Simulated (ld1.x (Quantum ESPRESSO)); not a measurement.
# Francium: generating and testing a TM potential

Do these settings give a usable potential? It is generated, then checked for transferability, scattering, ghosts and hardness.

Method: ld1.x (Quantum ESPRESSO) 7.5, PBEsol, scalar-relativistic.

### 1 Starting point

Typed settings, in words:

```json
{"element": "francium (Fr, Z = 87)", "type": "norm-conserving Troullier–Martins (Kleinman–Bylander form)", "frozen core": "[Rn]", "valence charge": "1", "reference configuration": "6d0 7s0.5 7p0 (charge +0.5)", "partial waves": "7s (bound): rc 3.30 bohr; 6d (bound, empty): rc 4.05 bohr; 7p (bound, empty): rc 4.20 bohr", "local potential": "the p channel", "core correction": "a·sin(br)/r model core, default radius (core density twice the valence density)"}
```

The nodes and maxima of the atom's own shells, from an earlier all-electron run, set the scale for the radii.

All-electron outer shells of the reference configuration (PBEsol, scalar-relativistic, ld1.x):

| shell | level (eV) | outermost node (bohr) | outermost maximum (bohr) |
| --- | --- | --- | --- |
| 6s | -31.01 | 0.88 | 1.58 |
| 6p | -14.70 | 1.01 | 1.93 |
| 7s | -3.94 | 2.11 | 4.30 |
| 6d | -1.94 | 1.28 | 3.52 |
| 7p | -1.93 | 2.76 | 6.26 |

### 2 Generating the potential

File Fr.in:

```
 &input
   title='Fr', zed=87., rel=1, dft='PBESOL', iswitch=3,
   config='[Rn] 6d0 7s0.5 7p0',
   nld=3, rlderiv=4.55, eminld=-2.0, emaxld=5.0, deld=0.02
 /
 &inputp
   pseudotype=2, tm=.true., lloc=1,
   nlcc=.true.,
   file_pseudopw='Fr.UPF', file_wfcaegen='ae.wfc', file_wfcncgen='nc.wfc', file_beta='beta', file_chi='chi'
 /
3
7S  1  0   0.50   0.00  3.30  3.30  0.0
6D  3  2   0.00   0.00  4.05  4.05  0.0
7P  2  1   0.00   0.00  4.20  4.20  0.0
 &test
   configts(1)='6d0 7s0.5 7p0'
 /
```

Started as:

```console
$ ld1.x < Fr.in > Fr.out
```

Output in Fr.out (without the banner and most projector matrices):

```text
     Program LD1 v.7.5
     --------------------------- All-electron run ----------------------------

     Fr
     scalar relativistic calculation

     atomic number is 87.00
     dft =PBESOL   lsd =0 sic =0 latt =0  beta=0.20 tr2=1.0E-14
     Exchange-correlation= PBESOL
                           (   1   4  10   8   0   0   0)
     mesh =1287 r(mesh) = 100.39294 a.u. xmin = -7.00 dx = 0.01250
     1 Ry =  13.60569312 eV, c = 137.03599908

     n l     nl                  e(Ry)          e(Ha)          e(eV)
     1 0     1S 1( 2.00)     -7451.9670     -3725.9835   -101389.1761
     2 0     2S 1( 2.00)     -1363.4090      -681.7045    -18550.1248
     2 1     2P 1( 6.00)     -1152.1257      -576.0628    -15675.4685
     3 0     3S 1( 2.00)      -336.4371      -168.2186     -4577.4600
     3 1     3P 1( 6.00)      -276.9233      -138.4616     -3767.7329
     4 0     4S 1( 2.00)       -81.5079       -40.7540     -1108.9721
     4 1     4P 1( 6.00)       -62.0370       -31.0185      -844.0564
     3 2     3D 1(10.00)      -220.9415      -110.4708     -3006.0628
     5 0     5S 1( 2.00)       -16.4840        -8.2420      -224.2767
     5 1     5P 1( 6.00)       -10.7301        -5.3650      -145.9898
     4 2     4D 1(10.00)       -40.9880       -20.4940      -557.6697
     6 0     6S 1( 2.00)        -2.2794        -1.1397       -31.0134
     5 2     5D 1(10.00)        -4.4172        -2.2086       -60.0992
     4 3     4F 1(14.00)       -18.1331        -9.0665      -246.7128
     6 1     6P 1( 6.00)        -1.0803        -0.5401       -14.6982
     6 2     6D 1( 0.00)        -0.1427        -0.0714        -1.9419
     7 0     7S 1( 0.50)        -0.2896        -0.1448        -3.9402
     7 1     7P 1( 0.00)        -0.1417        -0.0708        -1.9276

     final scf error:  1.1E-15 reached in  24 iterations

     Etot =  -48504.730647 Ry,  -24252.365323 Ha, -659940.480192 eV

     Ekin =   55887.702100 Ry,   27943.851050 Ha,  760390.924116 eV
     Encl = -121882.620050 Ry,  -60941.310025 Ha,-1658297.525428 eV
     Eh   =   18333.534282 Ry,    9166.767141 Ha,  249440.441296 eV
     Exc  =    -843.346978 Ry,    -421.673489 Ha,  -11474.320177 eV

     normalization and overlap integrals

     s(1S/1S) =  1.000000  <r> =   0.0148  <r2> =    0.0003  r(max) =   0.0090
     s(2S/2S) =  1.000000  <r> =   0.0622  <r2> =    0.0046  r(max) =   0.0528
     s(2P/2P) =  1.000000  <r> =   0.0572  <r2> =    0.0040  r(max) =   0.0443
     s(3S/3S) =  1.000000  <r> =   0.1605  <r2> =    0.0295  r(max) =   0.1491
     s(3P/3P) =  1.000000  <r> =   0.1635  <r2> =    0.0310  r(max) =   0.1491
     s(4S/4S) =  1.000000  <r> =   0.3502  <r2> =    0.1383  r(max) =   0.3317
     s(4P/4P) =  1.000000  <r> =   0.3752  <r2> =    0.1598  r(max) =   0.3531
     s(3D/3D) =  1.000000  <r> =   0.1484  <r2> =    0.0258  r(max) =   0.1220
     s(5S/5S) =  1.000000  <r> =   0.7495  <r2> =    0.6281  r(max) =   0.7023
     s(5P/5P) =  1.000000  <r> =   0.8475  <r2> =    0.8071  r(max) =   0.7859
     s(4D/4D) =  1.000000  <r> =   0.3915  <r2> =    0.1765  r(max) =   0.3576
     s(6S/6S) =  1.000000  <r> =   1.7601  <r2> =    3.4741  r(max) =   1.5826
     s(5D/5D) =  1.000000  <r> =   1.0345  <r2> =    1.2222  r(max) =   0.9018
     s(4F/4F) =  1.000000  <r> =   0.3972  <r2> =    0.1864  r(max) =   0.3156
     s(6P/6P) =  1.000000  <r> =   2.2477  <r2> =    5.7284  r(max) =   1.9330
     s(6D/6D) =  1.000000  <r> =   5.0300  <r2> =   30.8046  r(max) =   3.5222
     s(7S/7S) =  1.000000  <r> =   5.0588  <r2> =   28.9698  r(max) =   4.3021
     s(7P/7P) =  1.000000  <r> =   7.3424  <r2> =   60.9428  r(max) =   6.2594

     ------------------------ End of All-electron run ------------------------

     --------------------- Generating NC pseudopotential ---------------------

      Generating local pot.: lloc=1, matching radius rcloc =   4.2000

      Computing core charge for nlcc:

       r > 4.20 : true rho core
       r < 4.20 : rho core = a sin(br)/r    a=   0.17  b=   0.67

      Integrated core pseudo-charge :   1.24

      Wfc   7S  rcut= 3.268  Using Troullier-Martins method

      Wfc   6D  rcut= 4.092  Using Troullier-Martins method

     ------------------- End of pseudopotential generation -------------------

     [... the all-electron block is printed once more ...]


     Computing logarithmic derivative in   4.55107
     Computing logarithmic derivative in   4.55107
     Computing the partial wave expansion
     R is outside the sphere for l=    0 j= 0.00
       no projector for channel:   1
     R is outside the sphere for l=    2 j= 0.00

     ---------------------- Testing the pseudopotential ----------------------

     Fr
     scalar relativistic calculation

     atomic number is 87.00   valence charge is  1.00
     dft =PBESOL   lsd =0 sic =0 latt =0  beta=0.20 tr2=1.0E-14
     mesh =1287 r(mesh) = 100.39294 xmin = -7.00 dx = 0.01250

     n l     nl             e AE (Ry)        e PS (Ry)    De AE-PS (Ry)
     3 2     6D   1( 0.00)       -0.14272       -0.14272       -0.00000
     1 0     7S   1( 0.50)       -0.28960       -0.28960       -0.00000
     2 1     7P   1( 0.00)       -0.14168       -0.14171        0.00003

     eps = 5.5E-15  iter =188

     Etot =  -48504.730647 Ry,  -24252.365323 Ha, -659940.480192 eV
     Etotps =    -0.542611 Ry,      -0.271306 Ha,      -7.382605 eV

     Ekin =       0.062744 Ry,       0.031372 Ha,       0.853675 eV
     Encl =      -0.101815 Ry,      -0.050908 Ha,      -1.385268 eV
     Ehrt =       0.044495 Ry,       0.022248 Ha,       0.605391 eV
     Ecxc =      -0.472586 Ry,      -0.236293 Ha,      -6.429866 eV
     (Ecc =      -0.362112 Ry,      -0.181056 Ha,      -4.926787 eV)
     Epseu=      -0.075449 Ry,      -0.037725 Ha,      -1.026538 eV

     ---------------------- End of pseudopotential test ----------------------
```

Wall time 4.7 s (1 thread of AMD EPYC 9R14, shared host). This counts the later configuration tests of the new file too.

All-electron and pseudo partial waves u(r) = r·R(r), from the program's wave files:

| r (bohr) | 6d AE | 6d PS |
| --- | --- | --- |
| 0.210 | 0.0548 | 0.0007 |
| 0.420 | 0.0352 | 0.0057 |
| 0.630 | -0.1287 | 0.0183 |
| 0.840 | -0.1677 | 0.0410 |
| 1.050 | -0.1088 | 0.0744 |
| 1.260 | -0.0114 | 0.1172 |
| 1.470 | 0.0898 | 0.1670 |
| 1.680 | 0.1804 | 0.2199 |
| 1.890 | 0.2558 | 0.2722 |
| 2.100 | 0.3159 | 0.3203 |
| 2.310 | 0.3620 | 0.3616 |
| 2.520 | 0.3963 | 0.3948 |
| 2.730 | 0.4208 | 0.4196 |
| 2.940 | 0.4372 | 0.4366 |
| 3.150 | 0.4473 | 0.4471 |
| 3.360 | 0.4522 | 0.4522 |
| 3.570 | 0.4533 | 0.4533 |
| 3.780 | 0.4512 | 0.4512 |
| 3.990 | 0.4468 | 0.4468 |
| 4.200 | 0.4406 | 0.4406 |
| 4.410 | 0.4330 | 0.4330 |
| 4.620 | 0.4242 | 0.4242 |
| 4.830 | 0.4145 | 0.4145 |
| 5.040 | 0.4041 | 0.4041 |
| 5.250 | 0.3931 | 0.3931 |
| 5.460 | 0.3817 | 0.3817 |

### 3 Testing the new file in other configurations

File Fr.test.in:

```
 &input
   title='Fr', zed=87., rel=1, dft='PBESOL', iswitch=2,
   config='[Rn] 6d0 7s0.5 7p0'
 /
 &test
   file_pseudo='Fr.UPF', nconf=5,
   configts(1)='6d0 7s0.5 7p0',
   configts(2)='6d0 7s1 7p0',
   configts(3)='6d0 7s0 7p1',
   configts(4)='6d1 7s0 7p0',
   configts(5)='6d0.5 7s0.5 7p0'
 /
```

Started as:

```console
$ ld1.x < Fr.test.in > Fr.test.out
```

Fr.test.out, the pseudopotential blocks, each with the warnings that came before it:

```text
     ---------------------- Testing the pseudopotential ----------------------

     Fr
     scalar relativistic calculation

     atomic number is 87.00   valence charge is  1.00
     dft =PBESOL   lsd =0 sic =0 latt =0  beta=0.20 tr2=1.0E-14
     mesh =1287 r(mesh) = 100.39294 xmin = -7.00 dx = 0.01250

     n l     nl             e AE (Ry)        e PS (Ry)    De AE-PS (Ry)
     3 2     6D   1( 0.00)       -0.14272       -0.14272       -0.00000
     1 0     7S   1( 0.50)       -0.28960       -0.28960       -0.00000
     2 1     7P   1( 0.00)       -0.14168       -0.14171        0.00003

     eps = 2.4E-15  iter = 50

     Etot =  -48504.730647 Ry,  -24252.365323 Ha, -659940.480192 eV
     Etotps =    -0.542611 Ry,      -0.271306 Ha,      -7.382605 eV

     Ekin =       0.062744 Ry,       0.031372 Ha,       0.853675 eV
     Encl =      -0.101815 Ry,      -0.050908 Ha,      -1.385268 eV
     Ehrt =       0.044495 Ry,       0.022248 Ha,       0.605391 eV
     Ecxc =      -0.472586 Ry,      -0.236293 Ha,      -6.429866 eV
     (Ecc =      -0.362112 Ry,      -0.181056 Ha,      -4.926787 eV)
     Epseu=      -0.075449 Ry,      -0.037725 Ha,      -1.026538 eV

     ---------------------- End of pseudopotential test ----------------------

     Warning: convergence not achieved
     ---------------------- Testing the pseudopotential ----------------------

     Fr
     [...]
     n l     nl             e AE (Ry)        e PS (Ry)    De AE-PS (Ry)
     3 2     6D   1( 0.00)       -0.01515       -0.01430       -0.00085
     1 0     7S   1( 1.00)       -0.15946       -0.15803       -0.00142
     2 1     7P   1( 0.00)       -0.04267       -0.04351        0.00084

     eps = 2.5E-11  iter =201

     Etot =  -48504.842411 Ry,  -24252.421205 Ha, -659942.000817 eV
     Etotps =    -0.653940 Ry,      -0.326970 Ha,      -8.897313 eV
     dEtot_ae =      -0.111764 Ry
     dEtot_ps =      -0.111329 Ry,   Delta E=      -0.000435 Ry

     [...]
     ---------------------- End of pseudopotential test ----------------------

     ---------------------- Testing the pseudopotential ----------------------

     Fr
     [...]
     n l     nl             e AE (Ry)        e PS (Ry)    De AE-PS (Ry)
     3 2     6D   1( 0.00)       -0.07255       -0.07406        0.00151
     1 0     7S   1( 0.00)       -0.21189       -0.21327        0.00139
     2 1     7P   1( 1.00)       -0.09239       -0.09286        0.00046

     eps = 2.4E-15  iter = 15

     Etot =  -48504.725356 Ry,  -24252.362678 Ha, -659940.408210 eV
     Etotps =    -0.537173 Ry,      -0.268587 Ha,      -7.308614 eV
     dEtot_ae =       0.005291 Ry
     dEtot_ps =       0.005438 Ry,   Delta E=      -0.000148 Ry

     [...]
     ---------------------- End of pseudopotential test ----------------------

     ---------------------- Testing the pseudopotential ----------------------

     Fr
     [...]
     n l     nl             e AE (Ry)        e PS (Ry)    De AE-PS (Ry)
     3 2     6D   1( 1.00)       -0.04461       -0.04448       -0.00013
     1 0     7S   1( 0.00)       -0.18270       -0.18171       -0.00100
     2 1     7P   1( 0.00)       -0.07144       -0.07163        0.00019

     eps = 9.8E-15  iter = 18

     Etot =  -48504.701254 Ry,  -24252.350627 Ha, -659940.080279 eV
     Etotps =    -0.513305 Ry,      -0.256652 Ha,      -6.983869 eV
     dEtot_ae =       0.029393 Ry
     dEtot_ps =       0.029307 Ry,   Delta E=       0.000086 Ry

     [...]
     ---------------------- End of pseudopotential test ----------------------

     ---------------------- Testing the pseudopotential ----------------------

     Fr
     [...]
     n l     nl             e AE (Ry)        e PS (Ry)    De AE-PS (Ry)
     3 2     6D   1( 0.50)       -0.03092       -0.03080       -0.00012
     1 0     7S   1( 0.50)       -0.17239       -0.17169       -0.00070
     2 1     7P   1( 0.00)       -0.05787       -0.05871        0.00084

     eps = 6.4E-15  iter =157

     Etot =  -48504.771092 Ry,  -24252.385546 Ha, -659941.030478 eV
     Etotps =    -0.582850 Ry,      -0.291425 Ha,      -7.930074 eV
     dEtot_ae =      -0.040445 Ry
     dEtot_ps =      -0.040238 Ry,   Delta E=      -0.000207 Ry

     [...]
     ---------------------- End of pseudopotential test ----------------------
```

The tests as a table, with energies relative to 6d0 7s0.5 7p0. A star marks tests that logged a warning.

| valence configuration | charge | ΔE all-electron (eV) | error AE − PS (meV) |
| --- | --- | --- | --- |
| 6d0 7s1 7p0 * | 0 | -1.521 | -5.9 |
| 6d0 7s0 7p1 | 0 | 0.072 | -2.0 |
| 6d1 7s0 7p0 | 0 | 0.400 | +1.2 |
| 6d0.5 7s0.5 7p0 | 0 | -0.550 | -2.8 |

### 4 Logarithmic derivatives

Taken from the files of the generation run. The phase is arctan(r·u′/u) with u = r·R, unwrapped, with energies in Ry. A pole is an energy at which the radial function vanishes at the test radius. The pseudo phase is shifted by a multiple of π to meet the all-electron one at the reference energy. Levels narrower than the energy grid can be missing from the poles. The last column is the largest difference on the grid between −1 and +1 Ry.

| channel | radius (bohr) | reference (Ry) | poles AE | poles PS | window around the reference with phases within 0.05 rad (Ry) | largest difference near zero (rad) |
| --- | --- | --- | --- | --- | --- | --- |
| s | 4.55 | -0.29 | 0.49, 3.68 | 0.58, 2.52 | below 1.1 | 0.037 |
| p | 4.55 | -0.14 | -1.04, 1.27, 4.72 | 0.17, 2.08, 4.65 | -0.7 to 0.0 | 2.795 |
| d | 4.55 | -0.14 | 0.25, 2.62 | 0.29, 3.09 | below 0.5 | 0.150 |

Phases (rad) along the scan:

```
E (Ry)    p AE     p PS    s AE    s PS
 -2.00   1.393   -1.738   1.396   1.399
 -1.52   1.345   -1.764   1.354   1.360
 -1.04  -1.574   -1.808   1.273   1.280
 -0.56  -1.861   -1.895   0.958   0.966
 -0.08  -2.236   -2.244  -1.145  -1.137
  0.40  -4.193   -5.549  -1.542  -1.522
  0.88  -4.612   -7.406  -1.668  -1.631
  1.36  -4.729   -7.711  -1.822  -1.732
  1.84  -4.817   -7.816  -2.693  -2.235
  2.32  -4.966   -7.890  -4.407  -4.626
  2.80  -6.076   -7.996  -4.602  -4.793
  3.28  -7.590   -9.099  -4.674  -4.952
  3.76  -7.751  -10.842  -4.720  -5.703
  4.24  -7.814  -10.952  -4.760  -7.454
  4.72  -7.854  -11.002  -4.812  -7.686
```

### 5 Plane-wave convergence, by spherical Bessel functions

A separate test, outside the generator: the pseudo-atom's Hamiltonian at the reference potential is diagonalised in spherical Bessel functions j_l(qr) that vanish at 20 bohr, with q² up to the cutoff.

All-electron valence levels (Ry): 7s -0.2896, 6d -0.1427, 7p -0.1417. The lowest levels of each channel (Ry) by cutoff; the last column sums, over occupied levels, occupation times the distance from the level at 400 Ry. A positive value at high cutoff is not a bound level.

| cutoff (Ry) | s #1 | s #2 | d #1 | p #1 | f #1 | Σ f·Δε (mRy) |
| --- | --- | --- | --- | --- | --- | --- |
| 6 | -2.8768 | -0.2866 | -0.1421 | -0.1405 | 0.0105 | 1.5 |
| 8 | -2.8789 | -0.2887 | -0.1427 | -0.1411 | 0.0104 | 0.5 |
| 10 | -2.8946 | -0.2888 | -0.1427 | -0.1412 | 0.0104 | 0.4 |
| 12 | -2.9140 | -0.2892 | -0.1427 | -0.1413 | 0.0104 | 0.2 |
| 400 | -2.9299 | -0.2896 | -0.1427 | -0.1415 | 0.0104 | 0.0 |

The sum stays within 10 mRy from 6 Ry or less and within 1 mRy from 8 Ry. The sum leaves out empty levels, which can need more. Ghost test: ghost state, bound below the all-electron valence or empty levels of the same l: s at -39.9 eV.

### 6 What came out

| quantity | value |
| --- | --- |
| cutoffs for 10 and 1 mRy, occupied levels | 6 Ry or less and 8 Ry |
| bound ghosts | s at -39.86 eV |
| largest test error (AE − PS) | -5.9 meV, for 6d0 7s1 7p0 (this test logged a warning) |
| largest phase difference near zero energy, channels read | 2.795 rad |

What this shows: It has a bound ghost (s), a state that the atom doesn't have, and that rules the file out. By total energies transferability is good: the largest error is 5.9 meV on 1.5 eV, for 6d0 7s1 7p0. Atomic tests can pass in spite of a ghost, since they solve only for the levels asked. The potential is soft on the atom at that tolerance: the looser tolerance needs 6 Ry or less. Of the channels read, p scatters worst near zero energy, by up to 2.79 rad. The pseudo curves have a pole with no partner nearby in the atom's: p at 0.17 Ry. At positive energy that is a spurious or a displaced resonance. These are tests on the free atom; a crystal test is still owed.
